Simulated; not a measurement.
# PC: from a guess to a relaxed structure, part 2 of 3

Where does this trial cell of PC go when cell and atoms are let free?

DFT PBE, scalar-relativistic, plane waves, PAW. The steps go on from the part before.

## 4. Coarse relaxation

input.yaml reads:

```yaml
crystal:
  lattice:
    - [0.0, 2.5264261, 2.5264261]
    - [2.5264261, 0.0, 2.5264261]
    - [2.5264261, 2.5264261, 0.0]
  atoms:
    - { symbol: P, position: [0.0, 0.0, 0.0] }
    - { symbol: C, position: [0.5, 0.5, 0.5] }
basis:
  ecutwfc: 420
kpoints:
  mp_grid: { grid: [6, 6, 6] }
hamiltonian:
  xc: pbe
scf:
  occupations: { method: gaussian, width: 0.1 }
  lower_state_search: "off"
output:
  forces: true
  stress: true
  eigenvalues: true
relax:
  adjacent_minimum: "off"
  f_tol: 0.04
  max_steps: 70
  cell: { stress_tol: 0.4 }
```

Started as:

```
$ dft run input.yaml --threads 1 --pin off --max-ram 2560MiB --backend cpu --events-out ev --progress --plain --runs-dir out
```

Output:

```text
Warning: RAYON_NUM_THREADS=1 ignored (pool sized by the plan → 1); use --threads N
Engine: dft, aarch64-unknown-linux-gnu
Pseudopotentials: kind: paw
Pseudopotential: P, paw, valence charge 5, recommended cutoff 420 eV (normal), P.paw
Pseudopotential: C, paw, valence charge 4, recommended cutoff 420 eV (normal), C.paw
Functional definition: PBE
  parameter kappa = 0.804
  parameter beta = 0.06672455060314922
  exchange = pbe_x(kappa = kappa, mu = beta*pi^2/3)
  correlation = pbe_c(beta = beta)
Crystal: 2 atoms, lattice volume = 32.251 Å³
Basis set: ecut = 420 eV, 609 PW (Γ), exchange–correlation on 48×48×48 points (8 copies of the dense FFT grid, shifted against one another)
Bands: 9, of which v1, the nominal top of the filled ones, is band 5 counted from 1 (4 counted from 0)
Symmetry: 48 space group operations
Space group: Fm-3m (ITA 225), of the structure as read, at distance tolerance 3.2e-5 Å
k-points: 16 of 216
Non-local potential: P, projectors of the file, l = 0: 2, l = 1: 2, l = 2: 2
Non-local potential: C, projectors of the file, l = 0: 2, l = 1: 2, l = 2: 1
PAW form: soft (Blöchl's): semilocal exchange-correlation on the pseudo side does not see the compensation charge
PAW one-centre angular grid: P, 110 points (default); XC on 64 Gauss nodes
PAW one-centre angular grid: C, 110 points (default); XC on 64 Gauss nodes
Initial density: superposition of atomic densities (neutral atoms: chi_scale 0, normalization atom), corrected by the library's trained network
Initial wavefunctions: pseudopotential atomic-orbital guess
Functional: x = pbe(κ = 0.804, μ = 0.2195149727645171), c = pbe(β = 0.06672455060314922)
SCF iter   1: F=—  HF=-1001.697983 eV  |F-HF|=—  |Δ(HF+E_count)|=         —  Δρ=2.11e-3  dr2=1.88e-3  ethr=1.77e-3  ⟨swp⟩=5.8  Hψ=1047  notcnv=0
preconditioner: auto → none  [insulator: Δε(μ)=0.225 eV  Ē_g=9.652 eV  σ=0.100 eV  W_gap=0.88  n_scr=8 (ndim 8)  ℏωp=19.6 eV  f_vac=0.000  D(μ)=0.62/eV (n_scr^D=0)  ε∞_Penn≈5.1]
SCF iter   2: F=—  HF=-1001.697090 eV  |F-HF|=—  |Δ(HF+E_count)|=   8.93e-4  Δρ=1.05e-3  dr2=5.17e-4  ethr=2.09e-5  ⟨swp⟩=2.1  Hψ=350  notcnv=0  defer=1
SCF iter   3: F=—  HF=-1001.697134 eV  |F-HF|=—  |Δ(HF+E_count)|=   4.37e-5  Δρ=1.38e-4  dr2=5.78e-6  ethr=5.75e-6  ⟨swp⟩=1.9  Hψ=185  notcnv=0  defer=1
SCF iter   4: F=—  HF=-1001.697133 eV  |F-HF|=—  |Δ(HF+E_count)|=   7.14e-7  Δρ=5.03e-5  dr2=8.53e-7  ethr=6.42e-8  ⟨swp⟩=2.9  Hψ=217  notcnv=0  defer=1
iter 5 did not close the SCF: its close was put off for the readings that it lacked (scf_convergence_deferred on its scf_iter line)
SCF iter   5: F=-1001.697133 eV  HF=-1001.697133 eV  |F-HF|=1.28e-8  |Δ(HF+E_count)|=   1.86e-7  Δρ=6.77e-6  dr2=1.86e-8  ethr=9.48e-9  ⟨swp⟩=2.3  Hψ=209  notcnv=0  defer=1
SCF iter   6: F=-1001.697133 eV  HF=-1001.697133 eV  |F-HF|=6.95e-10  |Δ(HF+E_count)|=   6.07e-9  Δρ=1.36e-6  dr2=9.13e-10  ethr=2.07e-10  ⟨swp⟩=4.2  Hψ=745  notcnv=0
SCF 1 converged in 6 iterations: F = -1001.697133 eV  dr2 = 9.13e-10
relax step   1: F+E_penalty+E_count = -1001.69713328 eV  Δ(F+E_penalty+E_count) = +0.000e0 eV  max|allowed force component| = 1.505e-29 eV/Å  Δτ_max = 0.0000 Å  P = -32.135 GPa  Ω = 32.251 Å³  (6 SCF iters, dr2 threshold 1.00e-7 eV, accepted)
Crystal: 2 atoms, lattice volume = 27.761 Å³
Basis set: ecut = 420 eV, 537 PW (Γ), exchange–correlation on 48×48×48 points (8 copies of the dense FFT grid, shifted against one another)
Initial density: handed on by an earlier stage of this run
Initial wavefunctions: those handed on with the density
iter 1 solved again at ethr=1.29e-3 eV; its pass at ethr=3.10e-3 eV (dr2=1.16e-1 eV) is discarded
SCF iter   1: F=—  HF=-1002.649506 eV  |F-HF|=—  |Δ(HF+E_count)|=         —  Δρ=1.65e-2  dr2=1.17e-1  ethr=1.29e-3  ⟨swp⟩=1.0  Hψ=1300  notcnv=0
preconditioner: auto → none  [insulator: Δε(μ)=0.199 eV  Ē_g=10.601 eV  σ=0.100 eV  W_gap=0.59  n_scr=0 (ndim 8)  ℏωp=21.1 eV  f_vac=0.000  D(μ)=1.34/eV (n_scr^D=14)  ε∞_Penn≈5.0]
SCF iter   2: F=—  HF=-1002.631992 eV  |F-HF|=—  |Δ(HF+E_count)|=   1.75e-2  Δρ=7.51e-3  dr2=2.47e-2  ethr=1.29e-3  ⟨swp⟩=1.4  Hψ=157  notcnv=0
SCF iter   3: F=—  HF=-1002.627222 eV  |F-HF|=—  |Δ(HF+E_count)|=   4.77e-3  Δρ=4.23e-4  dr2=2.82e-5  ethr=2.75e-4  ⟨swp⟩=1.9  Hψ=169  notcnv=0
SCF iter   4: F=—  HF=-1002.627269 eV  |F-HF|=—  |Δ(HF+E_count)|=   4.76e-5  Δρ=5.54e-5  dr2=5.19e-7  ethr=3.14e-7  ⟨swp⟩=2.1  Hψ=219  notcnv=0
iter 5 did not close the SCF: its close was put off for the readings that it lacked (scf_convergence_deferred on its scf_iter line)
SCF iter   5: F=-1002.627270 eV  HF=-1002.627270 eV  |F-HF|=1.24e-8  |Δ(HF+E_count)|=   9.09e-7  Δρ=7.54e-6  dr2=8.87e-9  ethr=5.77e-9  ⟨swp⟩=2.0  Hψ=216  notcnv=0
SCF iter   6: F=-1002.627270 eV  HF=-1002.627270 eV  |F-HF|=8.12e-11  |Δ(HF+E_count)|=   1.44e-8  Δρ=6.76e-7  dr2=1.27e-10  ethr=9.85e-11  ⟨swp⟩=3.7  Hψ=730  notcnv=0
SCF 2 converged in 6 iterations: F = -1002.627270 eV  dr2 = 1.27e-10
relax step   2: F+E_penalty+E_count = -1002.62727030 eV  Δ(F+E_penalty+E_count) = -9.301e-1 eV  max|allowed force component| = 7.149e-31 eV/Å  Δτ_max = 0.0000 Å  P = -33.747 GPa  Ω = 27.761 Å³  energy of the carried Pulay correction = +4.588e-3 eV  (6 SCF iters, dr2 threshold 2.00e-7 eV, accepted)
Crystal: 2 atoms, lattice volume = 23.708 Å³
Basis set: ecut = 420 eV, 459 PW (Γ), exchange–correlation on 48×48×48 points (8 copies of the dense FFT grid, shifted against one another)
iter 1 solved again at ethr=1.65e-3 eV; its pass at ethr=3.10e-3 eV (dr2=1.48e-1 eV) is discarded
SCF iter   1: F=—  HF=-1003.496220 eV  |F-HF|=—  |Δ(HF+E_count)|=         —  Δρ=2.13e-2  dr2=1.49e-1  ethr=1.65e-3  ⟨swp⟩=1.0  Hψ=1305  notcnv=0
preconditioner: auto → none  [insulator: Δε(μ)=0.138 eV  Ē_g=11.807 eV  σ=0.100 eV  W_gap=0.67  n_scr=0 (ndim 8)  ℏωp=22.9 eV  f_vac=0.000  D(μ)=1.17/eV (n_scr^D=14)  ε∞_Penn≈4.8]
SCF iter   2: F=—  HF=-1003.471129 eV  |F-HF|=—  |Δ(HF+E_count)|=   2.51e-2  Δρ=9.42e-3  dr2=2.99e-2  ethr=1.65e-3  ⟨swp⟩=1.7  Hψ=164  notcnv=0
SCF iter   3: F=—  HF=-1003.464844 eV  |F-HF|=—  |Δ(HF+E_count)|=   6.29e-3  Δρ=5.68e-4  dr2=4.72e-5  ethr=3.32e-4  ⟨swp⟩=2.1  Hψ=178  notcnv=0
SCF iter   4: F=—  HF=-1003.464852 eV  |F-HF|=—  |Δ(HF+E_count)|=   8.91e-6  Δρ=6.15e-5  dr2=4.54e-7  ethr=5.24e-7  ⟨swp⟩=2.3  Hψ=216  notcnv=0
iter 5 did not close the SCF: its close was put off for the readings that it lacked (scf_convergence_deferred on its scf_iter line)
SCF iter   5: F=-1003.464853 eV  HF=-1003.464853 eV  |F-HF|=1.28e-8  |Δ(HF+E_count)|=   7.09e-7  Δρ=9.41e-6  dr2=1.08e-8  ethr=5.04e-9  ⟨swp⟩=2.2  Hψ=217  notcnv=0
SCF iter   6: F=-1003.464853 eV  HF=-1003.464853 eV  |F-HF|=6.64e-11  |Δ(HF+E_count)|=   1.60e-8  Δρ=7.41e-7  dr2=1.21e-10  ethr=1.19e-10  ⟨swp⟩=2.9  Hψ=682  notcnv=0
SCF 3 converged in 6 iterations: F = -1003.464853 eV  dr2 = 1.21e-10
relax step   3: F+E_penalty+E_count = -1003.46485317 eV  Δ(F+E_penalty+E_count) = -8.376e-1 eV  max|allowed force component| = 1.660e-30 eV/Å  Δτ_max = 0.0000 Å  P = -31.116 GPa  Ω = 23.708 Å³  energy of the carried Pulay correction = +9.364e-3 eV  (6 SCF iters, dr2 threshold 2.00e-7 eV, accepted)
Crystal: 2 atoms, lattice volume = 20.070 Å³
Basis set: ecut = 420 eV, 387 PW (Γ), exchange–correlation on 48×48×48 points (8 copies of the dense FFT grid, shifted against one another)
iter 1 solved again at ethr=1.69e-3 eV; its pass at ethr=3.10e-3 eV (dr2=1.52e-1 eV) is discarded
SCF iter   1: F=—  HF=-1004.115727 eV  |F-HF|=—  |Δ(HF+E_count)|=         —  Δρ=2.47e-2  dr2=1.52e-1  ethr=1.69e-3  ⟨swp⟩=1.0  Hψ=1282  notcnv=0
preconditioner: auto → none  [insulator: Δε(μ)=0.496 eV  Ē_g=13.322 eV  σ=0.100 eV  W_gap=0.87  n_scr=0 (ndim 8)  ℏωp=24.9 eV  f_vac=0.000  D(μ)=0.65/eV (n_scr^D=0)  ε∞_Penn≈4.5]
SCF iter   2: F=—  HF=-1004.084316 eV  |F-HF|=—  |Δ(HF+E_count)|=   3.14e-2  Δρ=1.05e-2  dr2=2.80e-2  ethr=1.69e-3  ⟨swp⟩=2.1  Hψ=195  notcnv=0
SCF iter   3: F=—  HF=-1004.077442 eV  |F-HF|=—  |Δ(HF+E_count)|=   6.87e-3  Δρ=7.06e-4  dr2=6.45e-5  ethr=3.11e-4  ⟨swp⟩=2.5  Hψ=219  notcnv=0
SCF iter   4: F=—  HF=-1004.077462 eV  |F-HF|=—  |Δ(HF+E_count)|=   2.04e-5  Δρ=7.82e-5  dr2=7.47e-7  ethr=7.16e-7  ⟨swp⟩=2.4  Hψ=210  notcnv=0
iter 5 did not close the SCF: its close was put off for the readings that it lacked (scf_convergence_deferred on its scf_iter line)
SCF iter   5: F=-1004.077463 eV  HF=-1004.077463 eV  |F-HF|=5.46e-9  |Δ(HF+E_count)|=   2.34e-7  Δρ=7.20e-6  dr2=4.24e-9  ethr=8.30e-9  ⟨swp⟩=2.4  Hψ=215  notcnv=0
SCF iter   6: F=-1004.077463 eV  HF=-1004.077463 eV  |F-HF|=2.11e-11  |Δ(HF+E_count)|=   6.90e-9  Δρ=5.06e-7  dr2=3.71e-11  ethr=4.72e-11  ⟨swp⟩=1.3  Hψ=477  notcnv=0
SCF 4 converged in 6 iterations: F = -1004.077463 eV  dr2 = 3.71e-11
relax step   4: F+E_penalty+E_count = -1004.07746254 eV  Δ(F+E_penalty+E_count) = -6.126e-1 eV  max|allowed force component| = 1.832e-30 eV/Å  Δτ_max = 0.0000 Å  P = -18.859 GPa  Ω = 20.070 Å³  energy of the carried Pulay correction = +1.428e-2 eV  (6 SCF iters, dr2 threshold 2.00e-7 eV, accepted)
Crystal: 2 atoms, lattice volume = 16.824 Å³
Basis set: ecut = 420 eV, 331 PW (Γ), exchange–correlation on 48×48×48 points (8 copies of the dense FFT grid, shifted against one another)
iter 1 solved again at ethr=1.80e-3 eV; its pass at ethr=3.10e-3 eV (dr2=1.62e-1 eV) is discarded
SCF iter   1: F=—  HF=-1004.200026 eV  |F-HF|=—  |Δ(HF+E_count)|=         —  Δρ=2.98e-2  dr2=1.62e-1  ethr=1.80e-3  ⟨swp⟩=1.0  Hψ=1264  notcnv=0
preconditioner: auto → none  [insulator: Δε(μ)=0.566 eV  Ē_g=15.202 eV  σ=0.100 eV  W_gap=0.87  n_scr=0 (ndim 8)  ℏωp=27.2 eV  f_vac=0.000  D(μ)=0.65/eV (n_scr^D=0)  ε∞_Penn≈4.2]
SCF iter   2: F=—  HF=-1004.161235 eV  |F-HF|=—  |Δ(HF+E_count)|=   3.88e-2  Δρ=1.22e-2  dr2=2.77e-2  ethr=1.80e-3  ⟨swp⟩=2.2  Hψ=205  notcnv=0
SCF iter   3: F=—  HF=-1004.153739 eV  |F-HF|=—  |Δ(HF+E_count)|=   7.50e-3  Δρ=8.69e-4  dr2=7.32e-5  ethr=3.08e-4  ⟨swp⟩=2.6  Hψ=252  notcnv=0
SCF iter   4: F=—  HF=-1004.153765 eV  |F-HF|=—  |Δ(HF+E_count)|=   2.65e-5  Δρ=9.59e-5  dr2=1.21e-6  ethr=8.13e-7  ⟨swp⟩=2.4  Hψ=223  notcnv=0
iter 5 did not close the SCF: its close was put off for the readings that it lacked (scf_convergence_deferred on its scf_iter line)
SCF iter   5: F=-1004.153765 eV  HF=-1004.153765 eV  |F-HF|=8.31e-10  |Δ(HF+E_count)|=   1.92e-7  Δρ=6.29e-6  dr2=3.86e-9  ethr=1.34e-8  ⟨swp⟩=2.2  Hψ=195  notcnv=0
SCF iter   6: F=-1004.153765 eV  HF=-1004.153765 eV  |F-HF|=6.82e-13  |Δ(HF+E_count)|=  6.68e-10  Δρ=1.76e-7  dr2=2.97e-12  ethr=4.29e-11  ⟨swp⟩=1.2  Hψ=429  notcnv=0
SCF 5 converged in 6 iterations: F = -1004.153765 eV  dr2 = 2.97e-12
relax step   5: F+E_penalty+E_count = -1004.15376496 eV  Δ(F+E_penalty+E_count) = -7.630e-2 eV  max|allowed force component| = 8.875e-31 eV/Å  Δτ_max = 0.0000 Å  P = +17.670 GPa  Ω = 16.824 Å³  energy of the carried Pulay correction = +1.927e-2 eV  (6 SCF iters, dr2 threshold 2.00e-7 eV, accepted)
Crystal: 2 atoms, lattice volume = 17.942 Å³
Basis set: ecut = 420 eV, 339 PW (Γ), exchange–correlation on 48×48×48 points (8 copies of the dense FFT grid, shifted against one another)
iter 1 solved again at ethr=3.34e-4 eV; its pass at ethr=3.10e-3 eV (dr2=3.01e-2 eV) is discarded
SCF iter   1: F=—  HF=-1004.221778 eV  |F-HF|=—  |Δ(HF+E_count)|=         —  Δρ=1.22e-2  dr2=3.02e-2  ethr=3.34e-4  ⟨swp⟩=1.0  Hψ=1196  notcnv=0
preconditioner: auto → none  [insulator: Δε(μ)=0.548 eV  Ē_g=14.485 eV  σ=0.100 eV  W_gap=0.87  n_scr=0 (ndim 8)  ℏωp=26.3 eV  f_vac=0.000  D(μ)=0.65/eV (n_scr^D=0)  ε∞_Penn≈4.3]
SCF iter   2: F=—  HF=-1004.215121 eV  |F-HF|=—  |Δ(HF+E_count)|=   6.66e-3  Δρ=5.14e-3  dr2=5.48e-3  ethr=3.34e-4  ⟨swp⟩=1.2  Hψ=150  notcnv=0
SCF iter   3: F=—  HF=-1004.213694 eV  |F-HF|=—  |Δ(HF+E_count)|=   1.43e-3  Δρ=3.20e-4  dr2=9.81e-6  ethr=6.09e-5  ⟨swp⟩=2.1  Hψ=192  notcnv=0
SCF iter   4: F=—  HF=-1004.213700 eV  |F-HF|=—  |Δ(HF+E_count)|=   6.22e-6  Δρ=3.73e-5  dr2=1.70e-7  ethr=1.09e-7  ⟨swp⟩=2.4  Hψ=214  notcnv=0
iter 5 did not close the SCF: its close was put off for the readings that it lacked (scf_convergence_deferred on its scf_iter line)
SCF iter   5: F=-1004.213700 eV  HF=-1004.213700 eV  |F-HF|=2.74e-10  |Δ(HF+E_count)|=   5.82e-9  Δρ=2.27e-6  dr2=2.74e-10  ethr=1.89e-9  ⟨swp⟩=2.2  Hψ=200  notcnv=0
SCF iter   6: F=-1004.213700 eV  HF=-1004.213700 eV  |F-HF|=3.87e-12  |Δ(HF+E_count)|=  3.47e-10  Δρ=2.46e-7  dr2=2.54e-12  ethr=3.04e-12  ⟨swp⟩=1.1  Hψ=432  notcnv=0
the search or the solves at the SCF's close seem to have found levels that the self-consistency loop had missed (the run counts 2). By its estimate they hold under 1e-12 electrons; where the run keeps them, the occupations were computed again with them
SCF 6 converged in 6 iterations: F = -1004.213700 eV  dr2 = 2.54e-12
relax step   6: F+E_penalty+E_count = -1004.21369989 eV  Δ(F+E_penalty+E_count) = -5.993e-2 eV  max|allowed force component| = 2.021e-30 eV/Å  Δτ_max = 0.0000 Å  P = +0.941 GPa  Ω = 17.942 Å³  energy of the carried Pulay correction = +1.748e-2 eV  (6 SCF iters, dr2 threshold 2.00e-7 eV, accepted)
Crystal: 2 atoms, lattice volume = 18.019 Å³
iter 1 solved again at ethr=1.35e-6 eV; its pass at ethr=3.10e-3 eV (dr2=1.22e-4 eV) is discarded
SCF iter   1: F=—  HF=-1004.213833 eV  |F-HF|=—  |Δ(HF+E_count)|=         —  Δρ=7.65e-4  dr2=1.20e-4  ethr=1.35e-6  ⟨swp⟩=1.0  Hψ=1056  notcnv=0
preconditioner: auto → none  [insulator: Δε(μ)=0.552 eV  Ē_g=14.437 eV  σ=0.100 eV  W_gap=0.87  n_scr=0 (ndim 8)  ℏωp=26.2 eV  f_vac=0.000  D(μ)=0.65/eV (n_scr^D=0)  ε∞_Penn≈4.3]
SCF iter   2: F=—  HF=-1004.213807 eV  |F-HF|=—  |Δ(HF+E_count)|=   2.65e-5  Δρ=3.24e-4  dr2=2.19e-5  ethr=1.34e-6  ⟨swp⟩=1.1  Hψ=148  notcnv=0
iter 3 did not close the SCF: its close was put off for the readings that it lacked (scf_convergence_deferred on its scf_iter line)
SCF iter   3: F=-1004.213801 eV  HF=-1004.213801 eV  |F-HF|=1.44e-8  |Δ(HF+E_count)|=   5.66e-6  Δρ=2.04e-5  dr2=3.85e-8  ethr=2.44e-7  ⟨swp⟩=2.1  Hψ=189  notcnv=0
iter 4 did not close the SCF: its close was put off for the readings that it lacked (scf_convergence_deferred on its scf_iter line)
SCF iter   4: F=-1004.213801 eV  HF=-1004.213801 eV  |F-HF|=1.82e-10  |Δ(HF+E_count)|=   2.10e-8  Δρ=2.06e-6  dr2=4.95e-10  ethr=4.28e-10  ⟨swp⟩=2.4  Hψ=215  notcnv=0
iter 5 did not close the SCF: its close was put off for the readings that it lacked (scf_convergence_deferred on its scf_iter line)
SCF iter   5: F=-1004.213801 eV  HF=-1004.213801 eV  |F-HF|=3.41e-13  |Δ(HF+E_count)|=  3.06e-11  Δρ=1.03e-7  dr2=8.42e-13  ethr=5.50e-12  ⟨swp⟩=2.3  Hψ=205  notcnv=0
SCF iter   6: F=-1004.213801 eV  HF=-1004.213801 eV  |F-HF|=3.41e-13  |Δ(HF+E_count)|=  4.55e-13  Δρ=7.08e-9  dr2=3.18e-15  ethr=1.00e-12  ⟨swp⟩=1.0  Hψ=352  notcnv=0
SCF 7 converged in 6 iterations: F = -1004.213801 eV  dr2 = 3.18e-15
relax step   7: F+E_penalty+E_count = -1004.21380098 eV  Δ(F+E_penalty+E_count) = -1.011e-4 eV  max|allowed force component| = 2.482e-30 eV/Å  Δτ_max = 0.0000 Å  P = -0.014 GPa  Ω = 18.019 Å³  energy of the carried Pulay correction = +1.736e-2 eV  (6 SCF iters, dr2 threshold 2.00e-7 eV, accepted)
Basis set: ecut = 420 eV, 339 PW (Γ), exchange–correlation on 40×40×40 points (8 copies of the dense FFT grid, shifted against one another)
Initial wavefunctions: pseudopotential atomic-orbital guess (no wavefunctions were taken with the density)
iter 1 solved again at ethr=2.19e-7 eV; its pass at ethr=3.10e-3 eV (dr2=1.97e-5 eV) is discarded
SCF iter   1: F=—  HF=-1004.210651 eV  |F-HF|=—  |Δ(HF+E_count)|=         —  Δρ=4.74e-4  dr2=5.26e-6  ethr=2.19e-7  ⟨swp⟩=3.1  Hψ=1467  notcnv=0
preconditioner: auto → none  [insulator: Δε(μ)=0.553 eV  Ē_g=14.438 eV  σ=0.100 eV  W_gap=0.87  n_scr=0 (ndim 8)  ℏωp=26.2 eV  f_vac=0.000  D(μ)=0.65/eV (n_scr^D=0)  ε∞_Penn≈4.3]
SCF iter   2: F=—  HF=-1004.210667 eV  |F-HF|=—  |Δ(HF+E_count)|=   1.63e-5  Δρ=2.38e-4  dr2=1.10e-6  ethr=5.84e-8  ⟨swp⟩=2.0  Hψ=205  notcnv=0
SCF iter   3: F=—  HF=-1004.210675 eV  |F-HF|=—  |Δ(HF+E_count)|=   7.93e-6  Δρ=1.69e-5  dr2=1.04e-8  ethr=1.22e-8  ⟨swp⟩=2.0  Hψ=213  notcnv=0
iter 4 did not close the SCF: its close was put off for the readings that it lacked (scf_convergence_deferred on its scf_iter line)
SCF iter   4: F=-1004.210675 eV  HF=-1004.210675 eV  |F-HF|=7.05e-12  |Δ(HF+E_count)|=   2.66e-8  Δρ=3.84e-7  dr2=7.43e-12  ethr=1.16e-10  ⟨swp⟩=2.8  Hψ=222  notcnv=0
iter 5 did not close the SCF: its close was put off for the readings that it lacked (scf_convergence_deferred on its scf_iter line)
SCF iter   5: F=-1004.210675 eV  HF=-1004.210675 eV  |F-HF|=2.27e-13  |Δ(HF+E_count)|=  2.29e-11  Δρ=3.53e-8  dr2=7.42e-14  ethr=1.00e-12  ⟨swp⟩=1.0  Hψ=144  notcnv=0
iter 6 did not close the SCF: its close was put off for the readings that it lacked (scf_convergence_deferred on its scf_iter line)
SCF iter   6: F=-1004.210675 eV  HF=-1004.210675 eV  |F-HF|=2.27e-13  |Δ(HF+E_count)|=  5.68e-13  Δρ=3.36e-9  dr2=1.78e-15  ethr=1.00e-12  ⟨swp⟩=1.0  Hψ=144  notcnv=0
iter 7 did not close the SCF: its close was put off for the readings that it lacked (scf_convergence_deferred on its scf_iter line)
SCF iter   7: F=-1004.210675 eV  HF=-1004.210675 eV  |F-HF|=1.14e-13  |Δ(HF+E_count)|=  5.68e-13  Δρ=4.47e-10  dr2=2.51e-17  ethr=1.00e-12  ⟨swp⟩=1.0  Hψ=144  notcnv=0
SCF iter   8: F=-1004.210675 eV  HF=-1004.210675 eV  |F-HF|=5.68e-13  |Δ(HF+E_count)|=  1.14e-13  Δρ=9.61e-11  dr2=1.02e-18  ethr=1.00e-12  ⟨swp⟩=1.0  Hψ=352  notcnv=0
SCF 8 converged in 8 iterations: F = -1004.210675 eV  dr2 = 1.02e-18
relax step   8: F+E_penalty+E_count = -1004.21067513 eV  Δ(F+E_penalty+E_count) = +3.126e-3 eV  max|allowed force component| = 1.956e-30 eV/Å  Δτ_max = 0.0000 Å  P = -0.256 GPa  Ω = 18.019 Å³  stress off target by 2.56e-1 GPa  SCF on the basis re-selected at this cell (its energy is not comparable with the rows above)  (8 SCF iters)
basis re-selected at this cell: Δ(F+E_penalty+E_count) = +3.126e-3 eV, ΔP = -0.242 GPa vs the last step (what re-selecting the basis moved, of the pressure what is left beyond the Pulay correction that the steps carried, after the strain that the cell walked since its last selection, with what the two solves' SCF thresholds leave and, on support functions, any second-order correction that the steps lacked; it is no measure of the basis error at this ecutwfc). The dense FFT grid was sized anew with the basis: this SCF ran on 20×20×20 points, the steps before it on 24×24×24, so part of this shift can come from that change (see relax.cell in the input reference). This SCF's stress stands 2.56e-1 GPa from its target on what of the cell is left free (relax.cell.stress_tol is 4.00e-1 GPa) and its largest allowed force component is 1.96e-30 eV/Å (relax.f_tol is 4.00e-2 eV/Å): within both
SCF converged after 8 iterations
Free energy (F): -1004.210675 eV
Harris-Foulkes:  -1004.210675 eV  (|F-HF|=5.68e-13)
Internal energy: -1004.207440 eV  (E = F + TS)
E sigma→0 (E₀):  -1004.209058 eV
Entropy (-TS):   -0.003235 eV (-1.617 meV/atom)
Fermi energy:    13.852686 eV
--- Per-component energies (eV) ---
  E_band       = 55.053899
  E_kinetic    = 161.500181
  E_local      = -61.429760  (includes V_loc(G=0)·N_el)
  E_nonlocal   = 59.319356
  E_hartree    = 15.643667
  E_xc         = -111.035771
  E_vxc        = -122.542295  (∫ρ·V_xc dr)
  E_paw        = -667.580248  (= ΣΔE_a)
  E_vpaw       = -13.080927  (= ΣTr[D̂ρ^β])
  E_aug_tail   = 0.000011  (compensation charges beyond the density's cutoff)
  E_ewald      = -400.624876
  E_smearing   = -0.003235  (= −TS)
  E_closure    = -0.000000  (closes the sum)
  Σ components = -1004.210675   (vs F -1004.210675, Δ=0.00e0)
--- Forces (eV/Å), atoms counted from 1 ---
  atom   1  P     -0.00000000     0.00000000    -0.00000000
  atom   2  C      0.00000000     0.00000000    -0.00000000
  max |Σ_I F_I| component: 3.45e-30 eV/Å
--- Stress (GPa, compression-positive) ---
       -0.256160      -0.000000      -0.000000
       -0.000000      -0.256160      -0.000000
       -0.000000      -0.000000      -0.256160
  P = ⅓ Tr σ = -0.2562 GPa (-2.562 kbar)
--- Band table (eV; the first three rows and the last of 16) ---
  k-point 0: bands = ["-5.5070", "12.2305", "12.2305", "12.2305", "16.4294", "21.7015", "21.7015", "21.7015", "21.7854"]
  k-point 1: bands = ["-4.8666", "9.0481", "12.0971", "12.0971", "17.5341", "19.1360", "19.1360", "20.5558", "22.5852"]
  k-point 2: bands = ["-2.9626", "4.3079", "12.0453", "12.0453", "16.3812", "16.3812", "17.5829", "19.3169", "24.9793"]
  k-point 15: bands = ["1.7922", "4.1231", "4.4180", "6.3064", "13.3813", "19.6034", "19.8438", "24.7906", "24.8757"]
--- Relaxed structure (7 steps of the walk, 7 accepted, 1 SCFs on fresh bases) ---
  F+E_penalty+E_count = -1004.21067513 eV   max|allowed force component| = 1.956e-30 eV/Å   (the final SCF, on the basis selected at the relaxed cell)
  cell:  # Å, volume = 18.0190 Å³
    - [-1.3821196570885838e-33, 2.080816001899757, 2.080816001899757]
    - [2.080816001899757, 7.3245966138529e-35, 2.080816001899757]
    - [2.080816001899757, 2.080816001899757, -1.0095205840174387e-33]
  atoms:
    - { symbol: P, position: [1.0672395769431244e-33, -9.147767802369647e-34, -7.114930512954129e-34] }
    - { symbol: C, position: [0.5, 0.5, 0.5] }
```

Run time: 3.6 s. Hardware: 1 thread of Arm Neoverse V2, shared host; peak memory 0.26 GiB.

Relaxation path:

```
step  E - E(step 1) (eV/cell)  largest force component (eV/Å)  pressure (GPa)  volume (Å³)
   1                   0.0000                          0.0000          -32.14        32.25
   2                  -0.9301                          0.0000          -33.75        27.76
   3                  -1.7677                          0.0000          -31.12        23.71
   4                  -2.3803                          0.0000          -18.86        20.07
   5                  -2.4566                          0.0000           17.67        16.82
   6                  -2.5166                          0.0000            0.94        17.94
   7                  -2.5167                          0.0000           -0.01        18.02
   8                  -2.5135                          0.0000           -0.26        18.02
```

Step 1 is the start. Step 8 repeats the geometry before it on a plane-wave basis chosen anew for that cell, so its energy need not be comparable with the rows above.

Lengths and angles in the start's conventional setting:

|  | before | after | change |
| --- | --- | --- | --- |
| a (Å) | 5.053 | 4.162 | -17.6 % |
| b (Å) | 5.053 | 4.162 | -17.6 % |
| c (Å) | 5.053 | 4.162 | -17.6 % |
| volume (Å³/atom) | 16.13 | 9.01 | -44.1 % |
| shortest distance (Å) | 2.526 | 2.081 | -17.6 % |
| space group (0.01 Å) | Fm-3m | Fm-3m | same |

The run keeps the 48 symmetry operations of the start, so it could not have lowered the symmetry.

[end of part 2 of 3]
